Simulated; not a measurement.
# YC12: from a guess to a relaxed structure, part 3 of 3

Aim: relax a trial structure of YC12 and see where it ends.

DFT PBE, scalar-relativistic, plane waves, PAW. Earlier steps stand in the parts before.

**5. Spin check on a coarse mesh**

File input.yaml:

```yaml
crystal:
  lattice:
    - [8.0364142127, 0.0, 0.0]
    - [-4.0182071064, 6.9597388635, 0.0]
    - [0.0, 0.0, 2.5149842261]
  atoms:
    - { symbol: "Y", position: [0.0, 0.0, 0.5] }
    - { symbol: C, position: [0.8865305724, 0.6775751514, 0.7477510341], spin: 1.0 }
    - { symbol: C, position: [0.791044579, 0.6775751514, 0.2522489659], spin: 1.0 }
    - { symbol: C, position: [0.208955421, 0.8865305724, 0.2522489659], spin: 1.0 }
    - { symbol: C, position: [0.791044579, 0.1134694276, 0.7477510341], spin: 1.0 }
    - { symbol: C, position: [0.1134694276, 0.791044579, 0.7477510341], spin: 1.0 }
    - { symbol: C, position: [0.6775751514, 0.791044579, 0.2522489659], spin: 1.0 }
    - { symbol: C, position: [0.3224248486, 0.1134694276, 0.2522489659], spin: 1.0 }
    - { symbol: C, position: [0.208955421, 0.3224248486, 0.7477510341], spin: 1.0 }
    - { symbol: C, position: [0.1134694276, 0.3224248486, 0.2522489659], spin: 1.0 }
    - { symbol: C, position: [0.6775751514, 0.8865305724, 0.7477510341], spin: 1.0 }
    - { symbol: C, position: [0.8865305724, 0.208955421, 0.2522489659], spin: 1.0 }
    - { symbol: C, position: [0.3224248486, 0.208955421, 0.7477510341], spin: 1.0 }
basis:
  ecutwfc: 420
kpoints:
  mp_grid: { grid: [3, 3, 6] }
hamiltonian:
  xc: pbe
scf:
  occupations: { method: gaussian, width: 0.1 }
  lower_state_search: "off"
output:
  forces: true
  stress: true
  eigenvalues: true
  populations: true
magnetization:
  spin_polarized: true
```

Run with:

```sh
dft run input.yaml --threads 1 --pin off --max-ram 2560MiB --backend cpu --events-out ev --progress --plain --runs-dir out
```

The log of the run, shortened:

```text
[...]
SCF converged after 17 iterations
Magnetization: 0.0000 μB (29.5000 up, 29.5000 down)
Absolute magnetization: 0.0000 μB (∫|ρ↑−ρ↓|, with the PAW one-centre terms)
Spin contamination: 0.0000 ħ² per cell (⟨S²⟩ above its minimum at these occupations)
[...]
Free energy (F): -6849.388428 eV
[...]
E sigma→0 (E₀):  -6849.386744 eV
Entropy (-TS):   -0.003368 eV (-0.259 meV/atom)
Fermi energy:    7.258479 eV
[...]
     0      Y     10.4969     0.0000
     1      C      4.0062     0.0000
     2      C      4.0062     0.0000
     3      C      4.0062     0.0000
     4      C      4.0062     0.0000
     5      C      4.0062     0.0000
     6      C      4.0062     0.0000
     7      C      4.0062     0.0000
     8      C      4.0062     0.0000
     9      C      4.0062     0.0000
    10      C      4.0062     0.0000
    11      C      4.0062     0.0000
    12      C      4.0062     0.0000
  spilling = 0.007266 (of n_electrons = 59.000000)
```

It took 60 s on 1 thread of Intel Xeon at 2.50GHz (Skylake/Cascade Lake), shared host; peak memory 0.5 GiB.

Per atom:

```tsv
atom	Löwdin electrons
Y1	10.50
C2	4.01
C3	4.01
C4	4.01
C5	4.01
C6	4.01
C7	4.01
C8	4.01
C9	4.01
C10	4.01
C11	4.01
C12	4.01
C13	4.01
```

The Löwdin counts miss 0.43 of the 59 electrons, which the atomic orbitals do not span, so they are no charges.

The same cell is solved with trial moments on C. The largest site moment that stays is 0.00 μB and the cell's total 0.00 μB. The workflow keeps spin only above 0.25 μB on a site, so the next run goes without spin.

**6. Full relaxation**

The end of the coarse run is made exact in the group found at a tolerance of 0.06 Å and reduced to its primitive cell.

File input.yaml:

```yaml
crystal:
  lattice:
    - [8.0364142127, 0.0, 0.0]
    - [-4.0182071064, 6.9597388635, 0.0]
    - [0.0, 0.0, 2.5149842261]
  atoms:
    - { symbol: "Y", position: [0.0, 0.0, 0.5] }
    - { symbol: C, position: [0.8865305724, 0.6775751514, 0.7477510341] }
    - { symbol: C, position: [0.791044579, 0.6775751514, 0.2522489659] }
    - { symbol: C, position: [0.208955421, 0.8865305724, 0.2522489659] }
    - { symbol: C, position: [0.791044579, 0.1134694276, 0.7477510341] }
    - { symbol: C, position: [0.1134694276, 0.791044579, 0.7477510341] }
    - { symbol: C, position: [0.6775751514, 0.791044579, 0.2522489659] }
    - { symbol: C, position: [0.3224248486, 0.1134694276, 0.2522489659] }
    - { symbol: C, position: [0.208955421, 0.3224248486, 0.7477510341] }
    - { symbol: C, position: [0.1134694276, 0.3224248486, 0.2522489659] }
    - { symbol: C, position: [0.6775751514, 0.8865305724, 0.7477510341] }
    - { symbol: C, position: [0.8865305724, 0.208955421, 0.2522489659] }
    - { symbol: C, position: [0.3224248486, 0.208955421, 0.7477510341] }
basis:
  ecutwfc: 420
kpoints:
  mp_grid: { grid: [6, 6, 14] }
hamiltonian:
  xc: pbe
scf:
  occupations: { method: gaussian, width: 0.1 }
output:
  forces: true
  stress: true
  eigenvalues: true
relax:
  adjacent_minimum: "off"
  f_tol: 0.01
  max_steps: 80
  cell: { stress_tol: 0.05 }
```

Run with:

```sh
dft run input.yaml --threads 1 --pin off --max-ram 2560MiB --backend cpu --events-out ev --progress --plain --runs-dir out
```

The log of the run:

```text
Warning: RAYON_NUM_THREADS=1 ignored (pool sized by the plan → 1); use --threads N
[... 9 set-up lines as earlier in the session ...]
Crystal: 13 atoms, lattice volume = 140.666 Å³
Basis set: ecut = 420 eV, 2751 PW (Γ), exchange–correlation on 108×108×36 points (8 copies of the dense FFT grid, shifted against one another)
Bands: 43, of which v1, the nominal top of the filled ones, is band 30 counted from 1 (29 counted from 0)
[... 1 set-up line as earlier in the session ...]
Space group: P-31m (ITA 162), of the structure as read, at distance tolerance 5.2e-5 Å
k-points: 74 of 504
[... 8 set-up lines as earlier in the session ...]
SCF iter   1: F=—  HF=-6849.318304 eV  |F-HF|=—  |Δ(HF+E_count)|=         —  Δρ=1.39e-2  dr2=3.15e-1  ethr=1.77e-3  ⟨swp⟩=9.0  Hψ=17884  notcnv=0  defer=133
preconditioner: auto → LDOS  [metal: Δε(μ)=0.010 eV  Ē_g=14.781 eV  σ=0.100 eV  W_gap=0.06  n_scr=18 (ndim 8)  ℏωp=23.6 eV  f_vac=0.205  D(μ)=4.46/eV (n_scr^D=30)  β→1.0]
SCF iter   2: F=—  HF=-6849.232818 eV  |F-HF|=—  |Δ(HF+E_count)|=   8.55e-2  Δρ=6.25e-3  dr2=5.98e-2  ethr=5.33e-4  ⟨swp⟩=2.4  Hψ=6076  notcnv=0  defer=509
SCF iter   3: F=—  HF=-6849.225687 eV  |F-HF|=—  |Δ(HF+E_count)|=   7.13e-3  Δρ=1.13e-3  dr2=2.45e-3  ethr=1.01e-4  ⟨swp⟩=2.1  Hψ=4541  notcnv=0  defer=509
SCF iter   4: F=—  HF=-6849.225807 eV  |F-HF|=—  |Δ(HF+E_count)|=   1.20e-4  Δρ=3.20e-4  dr2=1.68e-4  ethr=4.16e-6  ⟨swp⟩=2.1  Hψ=4854  notcnv=0  defer=509
SCF iter   5: F=—  HF=-6849.225837 eV  |F-HF|=—  |Δ(HF+E_count)|=   2.97e-5  Δρ=7.90e-5  dr2=1.48e-5  ethr=2.84e-7  ⟨swp⟩=2.4  Hψ=4809  notcnv=0  defer=509
SCF iter   6: F=—  HF=-6849.225822 eV  |F-HF|=—  |Δ(HF+E_count)|=   1.54e-5  Δρ=2.46e-5  dr2=1.78e-6  ethr=2.50e-8  ⟨swp⟩=2.4  Hψ=5117  notcnv=0  defer=509
SCF iter   7: F=—  HF=-6849.225821 eV  |F-HF|=—  |Δ(HF+E_count)|=   9.25e-8  Δρ=5.56e-6  dr2=1.03e-7  ethr=3.02e-9  ⟨swp⟩=2.4  Hψ=4096  notcnv=0  defer=509
SCF iter   8: F=-6849.225821 eV  HF=-6849.225821 eV  |F-HF|=1.63e-9  |Δ(HF+E_count)|=   1.10e-8  Δρ=1.36e-6  dr2=3.84e-9  ethr=1.69e-10  ⟨swp⟩=16.2  Hψ=17592  notcnv=0
SCF 1 converged in 8 iterations: F = -6849.225821 eV  dr2 = 3.84e-9
relax step   1: F+E_penalty+E_count = -6849.22582140 eV  Δ(F+E_penalty+E_count) = +0.000e0 eV  max|allowed force component| = 5.854e-2 eV/Å  Δτ_max = 0.0000 Å  P = +0.396 GPa  Ω = 140.666 Å³  (8 SCF iters, dr2 threshold 1.00e-7 eV, accepted)
Crystal: 13 atoms, lattice volume = 141.307 Å³
Basis set: ecut = 420 eV, 2775 PW (Γ), exchange–correlation on 108×108×36 points (8 copies of the dense FFT grid, shifted against one another)
[... 2 set-up lines as earlier in the session ...]
iter 1 solved again at ethr=2.20e-6 eV; its pass at ethr=3.10e-3 eV (dr2=1.30e-3 eV) is discarded
SCF iter   1: F=—  HF=-6849.225180 eV  |F-HF|=—  |Δ(HF+E_count)|=         —  Δρ=8.25e-4  dr2=1.19e-3  ethr=2.20e-6  ⟨swp⟩=2.0  Hψ=12753  notcnv=0
preconditioner: auto → LDOS  [metal: Δε(μ)=0.008 eV  Ē_g=14.816 eV  σ=0.100 eV  W_gap=0.04  n_scr=18 (ndim 8)  ℏωp=23.6 eV  f_vac=0.205  D(μ)=5.00/eV (n_scr^D=32)  β→1.0]
SCF iter   2: F=—  HF=-6849.224824 eV  |F-HF|=—  |Δ(HF+E_count)|=   3.56e-4  Δρ=1.96e-4  dr2=1.23e-4  ethr=2.03e-6  ⟨swp⟩=2.6  Hψ=4865  notcnv=0
SCF iter   3: F=—  HF=-6849.224825 eV  |F-HF|=—  |Δ(HF+E_count)|=   9.76e-7  Δρ=6.78e-5  dr2=8.07e-6  ethr=2.09e-7  ⟨swp⟩=2.4  Hψ=4656  notcnv=0
SCF iter   4: F=—  HF=-6849.224824 eV  |F-HF|=—  |Δ(HF+E_count)|=   7.72e-7  Δρ=1.92e-5  dr2=1.30e-6  ethr=2.20e-9  ⟨swp⟩=11.9  Hψ=18959  notcnv=0
SCF iter   5: F=-6849.224824 eV  HF=-6849.224824 eV  |F-HF|=1.45e-8  |Δ(HF+E_count)|=   2.28e-7  Δρ=4.32e-6  dr2=3.32e-8  ethr=2.20e-9  ⟨swp⟩=5.6  Hψ=11078  notcnv=0
SCF 2 converged in 5 iterations: F = -6849.224824 eV  dr2 = 3.32e-8
relax step   2: F+E_penalty+E_count = -6849.22482369 eV  Δ(F+E_penalty+E_count) = +9.977e-4 eV  max|allowed force component| = 3.317e-2 eV/Å  Δτ_max = 0.0042 Å  P = +0.141 GPa  Ω = 141.307 Å³  energy of the carried Pulay correction = -1.771e-3 eV  (5 SCF iters, dr2 threshold 1.30e-6 eV, accepted)
Crystal: 13 atoms, lattice volume = 141.652 Å³
iter 1 solved again at ethr=7.57e-7 eV; its pass at ethr=3.10e-3 eV (dr2=4.47e-4 eV) is discarded
SCF iter   1: F=—  HF=-6849.224310 eV  |F-HF|=—  |Δ(HF+E_count)|=         —  Δρ=3.88e-4  dr2=4.60e-4  ethr=7.57e-7  ⟨swp⟩=2.0  Hψ=12326  notcnv=0
preconditioner: auto → LDOS  [metal: Δε(μ)=0.003 eV  Ē_g=14.809 eV  σ=0.100 eV  W_gap=0.02  n_scr=18 (ndim 8)  ℏωp=23.6 eV  f_vac=0.206  D(μ)=4.93/eV (n_scr^D=32)  β→1.0]
SCF iter   2: F=—  HF=-6849.224197 eV  |F-HF|=—  |Δ(HF+E_count)|=   1.13e-4  Δρ=1.23e-4  dr2=2.28e-5  ethr=7.57e-7  ⟨swp⟩=2.1  Hψ=4273  notcnv=0
SCF iter   3: F=—  HF=-6849.224171 eV  |F-HF|=—  |Δ(HF+E_count)|=   2.62e-5  Δρ=3.40e-5  dr2=6.73e-6  ethr=3.87e-8  ⟨swp⟩=2.5  Hψ=5105  notcnv=0
SCF iter   4: F=—  HF=-6849.224170 eV  |F-HF|=—  |Δ(HF+E_count)|=   1.14e-6  Δρ=1.23e-5  dr2=2.25e-7  ethr=1.14e-8  ⟨swp⟩=2.0  Hψ=4379  notcnv=0
SCF iter   5: F=-6849.224170 eV  HF=-6849.224170 eV  |F-HF|=8.74e-9  |Δ(HF+E_count)|=   4.94e-8  Δρ=2.65e-6  dr2=1.55e-8  ethr=3.47e-10  ⟨swp⟩=10.4  Hψ=16343  notcnv=0
SCF 3 converged in 5 iterations: F = -6849.224170 eV  dr2 = 1.55e-8
relax step   3: F+E_penalty+E_count = -6849.22416978 eV  Δ(F+E_penalty+E_count) = +6.539e-4 eV  max|allowed force component| = 2.255e-2 eV/Å  Δτ_max = 0.0016 Å  P = -0.028 GPa  Ω = 141.652 Å³  energy of the carried Pulay correction = -2.720e-3 eV  (5 SCF iters, dr2 threshold 2.05e-7 eV, accepted)
[... 9 lines left out ...]
relax step   4: F+E_penalty+E_count = -6849.22356196 eV  Δ(F+E_penalty+E_count) = +6.078e-4 eV  max|allowed force component| = 4.156e-3 eV/Å  Δτ_max = 0.0019 Å  P = -0.019 GPa  Ω = 141.920 Å³  energy of the carried Pulay correction = -3.457e-3 eV  (4 SCF iters, dr2 threshold 1.12e-7 eV, accepted)
[... 10 lines left out ...]
relax step   5: F+E_penalty+E_count = -6849.22713784 eV  Δ(F+E_penalty+E_count) = -3.576e-3 eV  max|allowed force component| = 4.325e-3 eV/Å  Δτ_max = 0.0000 Å  P = +0.019 GPa  Ω = 141.920 Å³  stress off target by 5.21e-2 GPa  SCF on the basis re-selected at this cell (its energy is not comparable with the rows above)  (6 SCF iters)
[... 12 lines left out ...]
relax step   6: F+E_penalty+E_count = -6849.22562298 eV  Δ(F+E_penalty+E_count) = +1.515e-3 eV  max|allowed force component| = 6.185e-3 eV/Å  Δτ_max = 0.0045 Å  P = +0.012 GPa  Ω = 142.502 Å³  energy of the carried Pulay correction = -1.667e-3 eV  (6 SCF iters, dr2 threshold 6.80e-9 eV, accepted)
[... 12 lines left out ...]
relax step   7: F+E_penalty+E_count = -6849.22397961 eV  Δ(F+E_penalty+E_count) = +1.643e-3 eV  max|allowed force component| = 5.669e-3 eV/Å  Δτ_max = 0.0047 Å  P = +0.006 GPa  Ω = 143.089 Å³  energy of the carried Pulay correction = -3.377e-3 eV  (8 SCF iters, accepted)
Basis set: ecut = 420 eV, 2823 PW (Γ), exchange–correlation on 120×120×36 points (8 copies of the dense FFT grid, shifted against one another)
iter 1 solved again at ethr=6.65e-8 eV; its pass at ethr=3.10e-3 eV (dr2=3.92e-5 eV) is discarded
SCF iter   1: F=—  HF=-6849.227618 eV  |F-HF|=—  |Δ(HF+E_count)|=         —  Δρ=5.09e-5  dr2=5.62e-7  ethr=6.65e-8  ⟨swp⟩=4.3  Hψ=29216  notcnv=0  defer=1
preconditioner: auto → LDOS  [metal: Δε(μ)=0.005 eV  Ē_g=14.802 eV  σ=0.100 eV  W_gap=0.03  n_scr=18 (ndim 8)  ℏωp=23.4 eV  f_vac=0.211  D(μ)=4.88/eV (n_scr^D=30)  β→1.0]
SCF iter   2: F=—  HF=-6849.227591 eV  |F-HF|=—  |Δ(HF+E_count)|=   2.70e-5  Δρ=4.76e-6  dr2=1.60e-8  ethr=9.53e-10  ⟨swp⟩=2.2  Hψ=5517  notcnv=0
SCF iter   3: F=—  HF=-6849.227591 eV  |F-HF|=—  |Δ(HF+E_count)|=  2.27e-11  Δρ=6.89e-7  dr2=6.52e-10  ethr=2.70e-11  ⟨swp⟩=2.0  Hψ=5257  notcnv=0
SCF iter   4: F=—  HF=-6849.227591 eV  |F-HF|=—  |Δ(HF+E_count)|=  5.91e-11  Δρ=1.92e-7  dr2=1.47e-10  ethr=1.00e-12  ⟨swp⟩=12.2  Hψ=15518  notcnv=0
SCF iter   5: F=-6849.227591 eV  HF=-6849.227591 eV  |F-HF|=1.27e-11  |Δ(HF+E_count)|=  1.82e-11  Δρ=7.96e-8  dr2=1.75e-11  ethr=1.00e-12  ⟨swp⟩=4.2  Hψ=9103  notcnv=0
SCF 8 converged in 5 iterations: F = -6849.227591 eV  dr2 = 1.75e-11
relax step   8: F+E_penalty+E_count = -6849.22759058 eV  Δ(F+E_penalty+E_count) = -3.611e-3 eV  max|allowed force component| = 5.508e-3 eV/Å  Δτ_max = 0.0000 Å  P = +0.024 GPa  Ω = 143.089 Å³  stress off target by 3.35e-2 GPa  SCF on the basis re-selected at this cell (its energy is not comparable with the rows above)  (5 SCF iters)
basis re-selected at this cell: Δ(F+E_penalty+E_count) = -3.611e-3 eV, ΔP = +0.018 GPa vs the last step (what re-selecting the basis moved, of the pressure what is left beyond the Pulay correction that the steps carried, after the strain that the cell walked since its last selection, with what the two solves' SCF thresholds leave and, on support functions, any second-order correction that the steps lacked; it is no measure of the basis error at this ecutwfc). The dense FFT grid was sized anew with the basis: this SCF ran on 60×60×18 points, the steps before it on 54×54×18, so part of this shift can come from that change (see relax.cell in the input reference). This SCF's stress stands 3.35e-2 GPa from its target on what of the cell is left free (relax.cell.stress_tol is 5.00e-2 GPa) and its largest allowed force component is 5.51e-3 eV/Å (relax.f_tol is 1.00e-2 eV/Å): within both
SCF converged after 5 iterations
Free energy (F): -6849.227591 eV
Harris-Foulkes:  -6849.227591 eV  (|F-HF|=1.27e-11)
Internal energy: -6849.203191 eV  (E = F + TS)
E sigma→0 (E₀):  -6849.215391 eV
Entropy (-TS):   -0.024400 eV (-1.877 meV/atom)
Fermi energy:    7.310636 eV
--- Per-component energies (eV) ---
  E_band       = -250.382738
  E_kinetic    = 1394.534895
  E_local      = -4718.923213  (includes V_loc(G=0)·N_el)
  E_nonlocal   = 370.367105
  E_hartree    = 1875.006522
  E_xc         = -750.167673
  E_vxc        = -914.214132  (∫ρ·V_xc dr)
  E_paw        = -4015.266897  (= ΣΔE_a)
  E_vpaw       = -132.160664  (= ΣTr[D̂ρ^β])
  E_aug_tail   = 0.000093  (compensation charges beyond the density's cutoff)
  E_ewald      = -1004.754023
  E_smearing   = -0.024400  (= −TS)
  E_closure    = 0.000000  (closes the sum)
  Σ components = -6849.227591   (vs F -6849.227591, Δ=0.00e0)
--- Forces (eV/Å), atoms counted from 1 ---
  atom   1  Y      0.00000000    -0.00000000     0.00000000
  atom   2  C      0.00550841     0.00088766    -0.00107899
  atom   3  C     -0.00550841     0.00088766     0.00107899
  atom   4  C      0.00198547     0.00521425     0.00107899
  atom   5  C     -0.00198547    -0.00521425    -0.00107899
  atom   6  C     -0.00352294    -0.00432659    -0.00107899
  atom   7  C      0.00352294    -0.00432659     0.00107899
  atom   8  C      0.00198547    -0.00521425     0.00107899
  atom   9  C      0.00550841    -0.00088766    -0.00107899
  atom  10  C     -0.00550841    -0.00088766     0.00107899
  atom  11  C     -0.00198547     0.00521425    -0.00107899
  atom  12  C      0.00352294     0.00432659     0.00107899
  atom  13  C     -0.00352294     0.00432659    -0.00107899
  max |Σ_I F_I| component: 4.34e-18 eV/Å
--- Stress (GPa, compression-positive) ---
        0.033496      -0.000000      -0.000000
       -0.000000       0.033496      -0.000000
        0.000000      -0.000000       0.005333
  P = ⅓ Tr σ = 0.0241 GPa (0.241 kbar)
--- Band table (eV; the first three rows and the last of 74) ---
  k-point 0: bands = ["-35.0333", "-16.3925", "-16.3925", "-12.6646", "-12.5938", "-10.4931", "-10.4931", "-10.0900", "-10.0900", "-7.9997", "-5.2422", "-2.9180", "-2.9180", "-1.1403", "-0.0186", "-0.0186", "0.4711", "1.2531", "1.2531", "1.5174", "1.5174", "2.3856", "2.3856", "2.5342", "2.5342", "3.2718", "3.5718", "3.9067", "6.6750", "8.3428", "9.0351", "9.0644", "9.0644", "10.1226", "10.1226", "11.7248", "12.4349", "12.4349", "13.0782", "13.0782", "13.1549", "13.8261", "14.8565"]
  k-point 1: bands = ["-34.9914", "-16.3375", "-16.3375", "-13.0380", "-12.4313", "-10.4321", "-10.4321", "-10.0044", "-10.0044", "-7.9214", "-5.1728", "-2.8686", "-2.8686", "-1.0359", "-0.0093", "-0.0093", "0.1008", "0.8299", "0.8299", "1.5703", "1.5703", "2.1719", "2.1719", "2.4368", "2.4368", "2.9175", "3.4729", "3.9924", "7.1086", "8.3655", "9.0605", "9.0605", "9.1133", "10.0809", "10.0809", "11.8292", "12.6049", "12.6049", "13.1181", "13.1181", "13.6285", "13.9360", "14.6192"]
  k-point 2: bands = ["-34.8717", "-16.1791", "-16.1791", "-13.8405", "-12.1476", "-10.2500", "-10.2500", "-9.7488", "-9.7488", "-7.6868", "-4.9779", "-2.7544", "-2.7544", "-0.8852", "-0.7159", "-0.3430", "-0.3430", "0.1055", "0.1055", "1.1360", "1.1360", "1.9845", "2.0007", "2.0007", "2.5102", "2.5102", "3.1677", "4.2760", "7.9397", "8.7630", "8.8440", "8.8440", "9.2907", "9.8562", "9.8562", "12.1393", "12.5955", "12.5955", "13.2315", "13.2315", "14.0751", "14.2646", "15.0312"]
  k-point 73: bands = ["-34.9914", "-16.3383", "-16.3383", "-13.0363", "-12.4138", "-10.4556", "-10.4556", "-9.9973", "-9.9973", "-7.8877", "-5.2387", "-2.8795", "-2.8795", "-0.7653", "-0.0400", "-0.0400", "0.1044", "0.8295", "0.8295", "1.5896", "1.5896", "2.1241", "2.1241", "2.2383", "2.2383", "2.9264", "3.6149", "4.4232", "7.1172", "7.6087", "8.7810", "8.9926", "8.9926", "10.4073", "10.4073", "11.9933", "11.9933", "13.0836", "13.0836", "13.2697", "14.6493", "14.8320", "14.8320"]
--- Relaxed structure (6 steps of the walk, 6 accepted, 2 SCFs on fresh bases) ---
  F+E_penalty+E_count = -6849.22759058 eV   max|allowed force component| = 5.508e-3 eV/Å   (the final SCF, on the basis selected at the relaxed cell)
  cell:  # Å, volume = 143.0890 Å³
    - [8.101802291838052, 2.910279196694284e-11, 2.3193205915537835e-18]
    - [-4.05090114594423, 7.0163666011561885, -2.3193205915730127e-18]
    - [7.258280308442039e-19, -4.190570089967494e-19, 2.517168300999779]
  atoms:
    - { symbol: Y, position: [7.816599287192894e-20, 3.5949696712422715e-20, 0.5] }
    - { symbol: C, position: [0.8871095650395322, 0.6798949859230716, 0.7478592504823306] }
    - { symbol: C, position: [0.7927854208835396, 0.6798949859230718, 0.2521407495176694] }
    - { symbol: C, position: [0.20721457911646043, 0.8871095650395322, 0.2521407495176694] }
    - { symbol: C, position: [0.7927854208835395, 0.11289043496046781, 0.7478592504823306] }
    - { symbol: C, position: [0.1128904349604678, 0.7927854208835395, 0.7478592504823306] }
    - { symbol: C, position: [0.6798949859230718, 0.7927854208835395, 0.2521407495176694] }
    - { symbol: C, position: [0.3201050140769282, 0.11289043496046779, 0.2521407495176694] }
    - { symbol: C, position: [0.20721457911646032, 0.32010501407692804, 0.7478592504823306] }
    - { symbol: C, position: [0.11289043496046781, 0.3201050140769282, 0.2521407495176694] }
    - { symbol: C, position: [0.6798949859230718, 0.8871095650395321, 0.7478592504823306] }
    - { symbol: C, position: [0.8871095650395323, 0.20721457911646035, 0.2521407495176694] }
    - { symbol: C, position: [0.32010501407692815, 0.2072145791164603, 0.7478592504823306] }
```

It took 8.9 min on 1 thread of Intel Xeon at 2.50GHz (Skylake/Cascade Lake), shared host; peak memory 0.64 GiB.

Relaxation path:

```
step  energy from step 1 (eV/cell)  largest force component (eV/Å)  pressure (GPa)  volume (Å³)
   1                        0.0000                          0.0585            0.40       140.67
   2                        0.0010                          0.0332            0.14       141.31
   3                        0.0017                          0.0226           -0.03       141.65
   4                        0.0023                          0.0042           -0.02       141.92
   5                       -0.0013                          0.0043            0.02       141.92
   6                        0.0002                          0.0062            0.01       142.50
   7                        0.0018                          0.0057            0.01       143.09
   8                       -0.0018                          0.0055            0.02       143.09
```

Step 1 is the start. Steps 5, 8 each repeat the geometry before them on a plane-wave basis chosen anew, so the energy can jump there without any move.

|  | before | after | change |
| --- | --- | --- | --- |
| a (Å) | 8.036 | 8.102 | +0.8 % |
| b (Å) | 8.036 | 8.102 | +0.8 % |
| c (Å) | 2.515 | 2.517 | +0.1 % |
| volume (Å³/atom) | 10.82 | 11.01 | +1.7 % |
| shortest distance (Å) | 1.463 | 1.463 | 0.0 % |
| space group (0.01 Å) | P-31m | P-31m | same |

The run keeps the 12 symmetry operations of the start, so it could not have lowered the symmetry.

**7. Outcome**

The summary covers parts 1 to 3. Changes of volume or cell count from the first structure of part 1.

| quantity | value |
| --- | --- |
| symmetry at the end (tolerance 0.05 Å) | space group P-31m (No. 162) |
| conventional cell | a = 8.102 Å, b = 8.102 Å, c = 2.517 Å, α = 90.00°, β = 90.00°, γ = 120.00° |
| volume | 11.01 Å³/atom |
| energy over the elements | +0.83 eV/atom |
| gap on the mesh | none (metal) |

The space group P-31m (No. 162) is kept, and the volume per atom grows by 117.7 % from the first guess. With a positive formation energy it can't be a ground state. No finished test with a distortion of lower symmetry is shown, so the end may be a saddle point. Other magnetic orders were not searched.
